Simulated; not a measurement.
# B2SbN: how the settings move a single-point run

Aim: see which settings change the result for B2SbN, by how much, and at what cost. The cell is built on a prototype (ordering on zincblende) and needn't be the phase found in nature.

Computed with an electronic-structure code (reference: DFT, PBE, plane waves, PAW, unless a step's input says otherwise).

### 1 The starting structure

It takes space group P-4m2 (No. 115, tetragonal). The conventional cell has a = 3.156 Å, b = 3.156 Å, c = 4.602 Å, α = 90.00°, β = 90.00°, γ = 90.00°. Around N (site symmetry -4m2) lie 4 B at 1.78 Å. B (site symmetry 2mm) is surrounded by 2 N at 1.78 Å and 2 Sb at 2.17 Å. Sb (site symmetry -4m2) has 4 B at 2.17 Å as nearest neighbours.

Structure file:

```cif
data_structure
_symmetry_space_group_name_H-M 'P 1'
_symmetry_Int_Tables_number 1
_cell_length_a 3.1563
_cell_length_b 3.1563
_cell_length_c 4.6016
_cell_angle_alpha 90.000
_cell_angle_beta 90.000
_cell_angle_gamma 90.000
_cell_volume 45.84
loop_
_atom_site_label
_atom_site_type_symbol
_atom_site_fract_x
_atom_site_fract_y
_atom_site_fract_z
_atom_site_occupancy
N1 N 0.00000 0.00000 0.00000 1
B1 B 0.00000 0.50000 0.82266 1
Sb1 Sb 0.50000 0.50000 0.50000 1
B2 B 0.50000 0.00000 0.17734 1
```

### 2 Reference

input.yaml

```yaml
crystal:
  lattice:
    - [3.1563140651, 0.0, 0.0]
    - [0.0, 3.1563140651, 0.0]
    - [0.0, 0.0, 4.6016431928]
  atoms:
    - { symbol: "N", position: [0.0, 0.0, 0.0] }
    - { symbol: B, position: [0.0, 0.5, 0.8226586167] }
    - { symbol: Sb, position: [0.5, 0.5, 0.5] }
    - { symbol: B, position: [0.5, 0.0, 0.1773413833] }
kpoints:
  mp_grid: { grid: [6, 6, 4] }
hamiltonian:
  xc: pbe
scf:
  occupations: { method: fermi_dirac, width: 0.02 }
  n_extra_bands: 5
output:
  forces: true
  stress: true
  eigenvalues: true
```

Run with:

```console
dft run input.yaml --threads 4 --pin off --max-ram 3686MiB --backend cpu --events-out ev --progress --plain --runs-dir out
```

### 3 Changed: occupations.method cold, occupations.width 0.05

input.yaml, as its differences from that of step 2:

```diff
@@ -15,3 +15,3 @@
 scf:
-  occupations: { method: fermi_dirac, width: 0.02 }
+  occupations: { method: cold, width: 0.05 }
   n_extra_bands: 5
```

### 4 Changing settings: preconditioner none

input.yaml, as its differences from that of step 2:

```diff
@@ -17,2 +17,3 @@
   n_extra_bands: 5
+  mixing: { preconditioner: none }
 output:
```

### 5 Variant: preconditioner resta

input.yaml, as its differences from that of step 2:

```diff
@@ -17,2 +17,3 @@
   n_extra_bands: 5
+  mixing: { preconditioner: resta }
 output:
```

### 6 Changing settings: dispersion d4

input.yaml, as its differences from that of step 2:

```diff
@@ -14,2 +14,3 @@
   xc: pbe
+  dispersion: d4
 scf:
```

### 7 A run with other settings

input.yaml, as its differences from that of step 2:

```diff
@@ -17,2 +17,3 @@
   n_extra_bands: 5
+  max_iter: 89
 output:
@@ -21 +22,4 @@
   eigenvalues: true
+magnetization:
+  spin_polarized: true
+  initial_magnetization: 6.0
```

### 9 Variant: occupations.method gaussian, occupations.width 0.05

input.yaml, as its differences from that of step 2:

```diff
@@ -15,3 +15,3 @@
 scf:
-  occupations: { method: fermi_dirac, width: 0.02 }
+  occupations: { method: gaussian, width: 0.05 }
   n_extra_bands: 5
```

(Steps that only read results are left out.)

What does the calculation give? Wanted: for each run, ending; energy change; pressure; gap; force.

The runs gave:

| run | ending | energy change | pressure (GPa) | gap (eV) | force (eV/Å) | cycles | time |
| --- | --- | --- | --- | --- | --- | --- | --- |
| reference | converged | 0 | 1.7 | 0.00 | 0.39 | 6 | 1.2 s |
| 1: occupations.method cold, occupations.width 0.05 | converged | 0.0 meV/atom (σ→0) | 1.8 | 0.00 | 0.41 | 6 | 1.2 s |
| 2: preconditioner none | converged | 0.0 meV/atom | 1.7 | 0.00 | 0.39 | 7 | 1.3 s |
| 3: preconditioner resta | converged | 0.0 meV/atom | 1.7 | 0.00 | 0.39 | 7 | 1.3 s |
| 4: dispersion d4 | converged | -330.9 meV/atom (offset of the dispersion model) | -2.6 | 0.00 | 0.38 | 6 | 1.4 s |
| 5: spin_polarized true, initial_magnetization 6.0 | converged | 0.0 meV/atom | 1.7 | 0.00 | 0.39 | 17 | 4.2 s |
| 6: occupations.method gaussian, occupations.width 0.05 | converged | 0.0 meV/atom (σ→0) | 1.7 | 0.00 | 0.39 | 6 | 1.2 s |

Residual by cycle in the longest SCF loop of each run; runs are numbered as in the table. The quantity is the density residual dr2, in eV.

| cycle | reference | run 1 | run 2 | run 3 | run 4 | run 5 | run 6 |
| --- | --- | --- | --- | --- | --- | --- | --- |
| 1 | 0.0556 | 0.0556 | 0.0556 | 0.0556 | 0.0556 | 2.06 | 0.0556 |
| 2 | 0.00435 | 0.00402 | 0.0288 | 0.0098 | 0.00435 | 1.56 | 0.00435 |
| 4 | 1.3e-5 | 1.5e-5 | 1.9e-4 | 5.8e-5 | 1.3e-5 | 0.125 | 1.3e-5 |
| 5 | 9.0e-7 | 8.5e-7 | 6.7e-6 | 8.5e-6 | 9.0e-7 | 0.0313 | 8.9e-7 |
| 7 | - | - | 3.2e-8 | 1.9e-8 | - | 0.00204 | - |
| 8 | - | - | - | - | - | 6.3e-4 | - |
| 10 | - | - | - | - | - | 1.5e-4 | - |
| 11 | - | - | - | - | - | 5.0e-5 | - |
| 13 | - | - | - | - | - | 1.6e-6 | - |
| 14 | - | - | - | - | - | 9.6e-8 | - |
| 16 | - | - | - | - | - | 8.3e-10 | - |
| 17 | - | - | - | - | - | 8.6e-11 | - |

What this shows: Of the converged runs whose energies compare with the reference's, none moves it noticeably. Of the variants the dearest is «spin_polarized true, initial_magnetization 6.0» (4.2 s), the cheapest «occupations.method cold, occupations.width 0.05» (1.2 s), on a shared host.

Timing: 7 timed runs behind this (inputs of 4 atoms) took 1.2 to 4.2 s of wall time each (median 1.3 s), on 4 threads of Arm Neoverse N1. Among them: PBE single point, 1.2 s. The machines were shared, and the program was a development build.
